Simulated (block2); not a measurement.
# GaNH3 (SMILES [NH2][GaH]): DMRG/ANO-RCC-MB

Aim: the vertical doublet–quartet gap of GaNH3 at DMRG/ANO-RCC-MB, from 2 runs. 

The results are computed with block2 0.5.4.

4 further runs of the same task are left out: 2 that didn't finish, 2 set aside as unsound or not needed.

### 1 The system as given

GaNH3: 5 atoms, total charge 0, spin state doublet. As SMILES, `[NH2][GaH]`. The shape is that of a PBE0-D4/def2-TZVP optimisation. This is one conformer, not always the lowest.

Bond lengths: N1–Ga2 1.825 Å, N1–H3 1.008 Å, N1–H4 1.006 Å, Ga2–H5 1.594 Å. Angles: N1–Ga2–H5 116.9°, Ga2–N1–H3 123.8°, Ga2–N1–H4 124.3°, H3–N1–H4 111.9°.

### 2 The energy at DMRG/ANO-RCC-MB

The input, prepare.py:

```python
from pyscf import ao2mo, cc, dft, gto, mcscf, mp, scf
from pyscf.tools import fcidump

geom = "mol.xyz"
mol = gto.M(
    atom=geom,
    basis="ano-rcc-mb",
    spin=1,
    verbose=3,
    max_memory=2000,
)
print("basis functions = %d" % (mol.nao))
mf = scf.ROHF(mol)
mf.conv_tol = 1e-10
mf.max_cycle = 200
mf.kernel()
if not mf.converged:
    mf = mf.newton().run(mf.mo_coeff, mf.mo_occ)
print("reference energy = %.10f" % (mf.e_tot))
ref = scf.UHF(mol).run(mf.make_rdm1(), conv_tol=1e-10)
pt = mp.MP2(ref, frozen=10).run()
mycc = cc.CCSD(ref, frozen=10)
mycc.max_cycle = 150
mycc.kernel()
print(f"E(MP2) = {pt.e_tot:.10f}")
if mycc.converged:
    print(f"E(CCSD) = {mycc.e_tot:.10f}")
    print("E(CCSD(T)) = %.10f" % (mycc.e_tot + mycc.ccsd_t()))
ks = dft.UKS(mol, xc="camb3lyp").set(conv_tol=1e-9, verbose=3).run(mf.make_rdm1())
if ks.converged:
    print("E(CAM-B3LYP) = %.8f" % (ks.e_tot))
ks = dft.UKS(mol, xc="tpss").set(conv_tol=1e-9, verbose=3).run(mf.make_rdm1())
if ks.converged:
    print(f"E(TPSS) = {ks.e_tot:.8f}")
ks = dft.UKS(mol, xc="hse06").set(conv_tol=1e-9, verbose=3).run(mf.make_rdm1())
if ks.converged:
    print("E(HSE06) = %.8f" % (ks.e_tot))
ks = dft.UKS(mol, xc="blyp").set(conv_tol=1e-9, verbose=3).run(mf.make_rdm1())
if ks.converged:
    print(f"E(BLYP) = {ks.e_tot:.8f}")
ks = dft.UKS(mol, xc="revpbe").set(conv_tol=1e-9, verbose=3).run(mf.make_rdm1())
if ks.converged:
    print(f"E(revPBE) = {ks.e_tot:.8f}")
occ_no, mo = mcscf.addons.make_natural_orbitals(mp.MP2(mf.to_uhf(), frozen=10).run())
mf.mo_coeff = mo
cas = mcscf.CASCI(mf, 16, 21)
h1, ecore = cas.get_h1eff()
fcidump.from_integrals("FCIDUMP", h1, cas.get_h2eff(), 16, 21, nuc=ecore, ms=1)
```

The input, dmrg.conf:

```
sym c1
orbitals FCIDUMP
nelec 21
spin 1
irrep 1
schedule
0 100 1E-09 1E-04
3 200 1E-09 1E-05
7 200 1E-10 0.0
end
maxiter 13
sweep_tol 1E-07
gaopt default
mem 1g
num_thrds 1
prefix ./tmp
outputlevel 1
onepdm
```

Command:

```
$ python prepare.py && block2main dmrg.conf
```

The log of the run:

```text
$ python prepare.py
basis functions = 26
converged SCF energy = -1968.20024526247
reference energy = -1968.2002452625
converged SCF energy = -1968.20080730192  <S^2> = 0.75446994  2S+1 = 2.004465
E(UMP2) = -1968.28491802145  E_corr = -0.0841107195310318
E(SCS-UMP2) = -1968.28904621713  E_corr = -0.0882389152189605
E(UCCSD) = -1968.305270102673  E_corr = -0.1044628007569346
E(MP2) = -1968.2849180214
E(CCSD) = -1968.3052701027
UCCSD(T) correction = -0.0034426703344047
E(CCSD(T)) = -1968.3087127730
converged SCF energy = -1970.3445654654  <S^2> = 0.75212763  2S+1 = 2.0021265
E(CAM-B3LYP) = -1970.34456547
converged SCF energy = -1970.23482311546  <S^2> = 0.75346881  2S+1 = 2.0034658
E(TPSS) = -1970.23482312
converged SCF energy = -1969.9257525702  <S^2> = 0.75275406  2S+1 = 2.0027522
E(HSE06) = -1969.92575257
converged SCF energy = -1970.32232392502  <S^2> = 0.75139666  2S+1 = 2.0013962
E(BLYP) = -1970.32232393
converged SCF energy = -1970.11156909131  <S^2> = 0.75252385  2S+1 = 2.0025223
E(revPBE) = -1970.11156909
E(UMP2) = -1968.28408308432  E_corr = -0.0838378218527954
E(SCS-UMP2) = -1968.28824671385  E_corr = -0.0880014513787486

$ block2main dmrg.conf

********************************** INPUT START **********************************
sym                                                             c1
orbitals                                                   FCIDUMP
nelec                                                           21
spin                                                             1
irrep                                                            1
maxiter                                                         13
sweep_tol                                                    1E-07
gaopt                                                      default
mem                                                             1g
num_thrds                                                        1
prefix                                                       ./tmp
outputlevel                                                      1
onepdm
schedule                  Sweep   0-   2 : Mmps =   100 Noise =    0.0001 DavTol =     1e-09
                          Sweep   3-   6 : Mmps =   200 Noise =     1e-05 DavTol =     1e-09
                          Sweep   7-  12 : Mmps =   200 Noise =         0 DavTol =     1e-10
********************************** INPUT END   **********************************

SPIN ADAPTED - REAL DOMAIN - DOUBLE PREC
qc mpo type =  QCTypes.Conventional
 UseMainStack = 0 MinDiskUsage = 1 MinMemUsage = 0 IBuf = 0 OBuf = 0
 FPCompression: prec = 1.00e-16 chunk = 1024
 IMain = 0 B / 66.8 MB DMain = 0 B / 343 MB ISeco = 0 B / 28.6 MB DSeco = 0 B / 515 MB
 OpenMP = 1 TBB = 0 BLIS = 0 MKL = GNU 2024.0.2 SeqType = Tasked AlignType = None MKLIntLen = 4
 THREADING = 2 layers : Global | Operator BatchedGEMM
 NUMBER : Global = 1 Operator = 1 Quanta = 0 MKL = 1
 COMPLEX = 1 SINGLE-PREC = 1 KSYMM = 0
using gaopt reorder =  [13  7 14  8  5  6  9 12 11 15 10  4  3  1  0  2]
read integral finished 2.3807759400224313
integral sym error =            0
MinMPOMemUsage =  False
MPS =  CCRRRRRRRRRRRRRR 0 2 < N=21 S=1/2 PG=0 >
GS INIT MPS BOND DIMS =       1     3    10    35   105   114   117   115   115   112   114   116   106    56    15     4     1
pre-mpo memory usage =  168 MB
build mpo start ...
build mpo finished ... Tread = 0.000 Twrite = 0.000 T = 0.016
simpl mpo start ...
simpl mpo finished ... Tread = 0.000 Twrite = 0.000 T = 0.052
GS MPO BOND DIMS =      21    28    39    54    73    96   123   154   123    96    73    54    39    28    21     1
build 1pdm mpo 2.475004455074668
build identity mpo 2.4760206800419837
memory usage =  198 MB
para mpo finished 2.4763829950243235
env init finished 2.7008663500892

Sweep =    0 | Direction =  forward | Bond dimension =  100 | Noise =  1.00e-04 | Dav threshold =  1.00e-09
Time elapsed =      5.495 | E =   -1968.1820602498 | DW = 1.32409e-05

Sweep =    1 | Direction = backward | Bond dimension =  100 | Noise =  1.00e-04 | Dav threshold =  1.00e-09
Time elapsed =      7.980 | E =   -1968.3062901642 | DE = -1.24e-01 | DW = 6.25827e-05

Sweep =    2 | Direction =  forward | Bond dimension =  100 | Noise =  1.00e-04 | Dav threshold =  1.00e-09
Time elapsed =      9.642 | E =   -1968.3088690101 | DE = -2.58e-03 | DW = 2.73660e-05

Sweep =    3 | Direction = backward | Bond dimension =  200 | Noise =  1.00e-05 | Dav threshold =  1.00e-09
Time elapsed =     13.199 | E =   -1968.3091683095 | DE = -2.99e-04 | DW = 1.59057e-05

Sweep =    4 | Direction =  forward | Bond dimension =  200 | Noise =  1.00e-05 | Dav threshold =  1.00e-09
Time elapsed =     18.561 | E =   -1968.3092012167 | DE = -3.29e-05 | DW = 5.38776e-06

Sweep =    5 | Direction = backward | Bond dimension =  200 | Noise =  1.00e-05 | Dav threshold =  1.00e-09
Time elapsed =     23.834 | E =   -1968.3092051456 | DE = -3.93e-06 | DW = 1.82851e-05

Sweep =    6 | Direction =  forward | Bond dimension =  200 | Noise =  1.00e-05 | Dav threshold =  1.00e-09
Time elapsed =     28.742 | E =   -1968.3092056469 | DE = -5.01e-07 | DW = 5.48912e-06

Sweep =    7 | Direction = backward | Bond dimension =  200 | Noise =  0.00e+00 | Dav threshold =  1.00e-10
Time elapsed =     34.322 | E =   -1968.3092062714 | DE = -6.24e-07 | DW = 1.72406e-05

Sweep =    8 | Direction =  forward | Bond dimension =  200 | Noise =  0.00e+00 | Dav threshold =  1.00e-10
Time elapsed =     40.048 | E =   -1968.3092063597 | DE = -8.84e-08 | DW = 5.21145e-06

Final canonical form =  LLLLLLLLLLLLLLLC 14
DMRG Energy = -1968.309206359705286
npdm string = ['(C+D)0']

Build NPDM MPO | Nsites =    16 | Nmaxops =  2 | SymbolFree = T | Cutoff = 0.00e+00
 Site =     0 /    16 .. L =        4 R =        1 M =            0 Tmid = 0.000 T = 0.000
 Site =     1 /    16 .. L =        4 R =       31 M =           31 Tmid = 0.000 T = 0.000
 Site =     2 /    16 .. L =        4 R =       29 M =           29 Tmid = 0.000 T = 0.000
 Site =     3 /    16 .. L =        4 R =       27 M =           27 Tmid = 0.000 T = 0.000
 Site =     4 /    16 .. L =        4 R =       25 M =           25 Tmid = 0.000 T = 0.000
 Site =     5 /    16 .. L =        4 R =       23 M =           23 Tmid = 0.000 T = 0.000
 Site =     6 /    16 .. L =        4 R =       21 M =           21 Tmid = 0.000 T = 0.000
 Site =     7 /    16 .. L =        4 R =       19 M =           19 Tmid = 0.000 T = 0.000
 Site =     8 /    16 .. L =        4 R =       17 M =           17 Tmid = 0.000 T = 0.000
 Site =     9 /    16 .. L =        4 R =       15 M =           15 Tmid = 0.000 T = 0.000
 Site =    10 /    16 .. L =        4 R =       13 M =           13 Tmid = 0.000 T = 0.000
 Site =    11 /    16 .. L =        4 R =       11 M =           11 Tmid = 0.000 T = 0.000
 Site =    12 /    16 .. L =        4 R =        9 M =            9 Tmid = 0.000 T = 0.000
 Site =    13 /    16 .. L =        4 R =        7 M =            7 Tmid = 0.000 T = 0.000
 Site =    14 /    16 .. L =        4 R =        5 M =            5 Tmid = 0.000 T = 0.000
 Site =    15 /    16 .. L =        1 R =        4 M =            4 Tmid = 0.000 T = 0.000
Ttotal =      0.000

Expectation | Direction = backward | BRA bond dimension =  200 | KET bond dimension =  200
Time elapsed =      0.138
NPDM Sorting | Nsites =    16 | Nmaxops =  2 | DotSite = 2 | SymbolFree = T | Compressed = T | LowMem = F | Mem = 2.00 KB
Ttotal =      0.000

DMRG OCC =   2.000 2.000 2.000 2.000 2.000 1.981 1.974 1.973 1.935 1.961 1.000 0.068 0.034 0.024 0.025 0.026
```

Run time: 95 s. Hardware: 1 thread of Intel Xeon 6975P-C (Granite Rapids), shared host; peak memory 0.36 GiB.

(Part 1 of 2 ends here.)
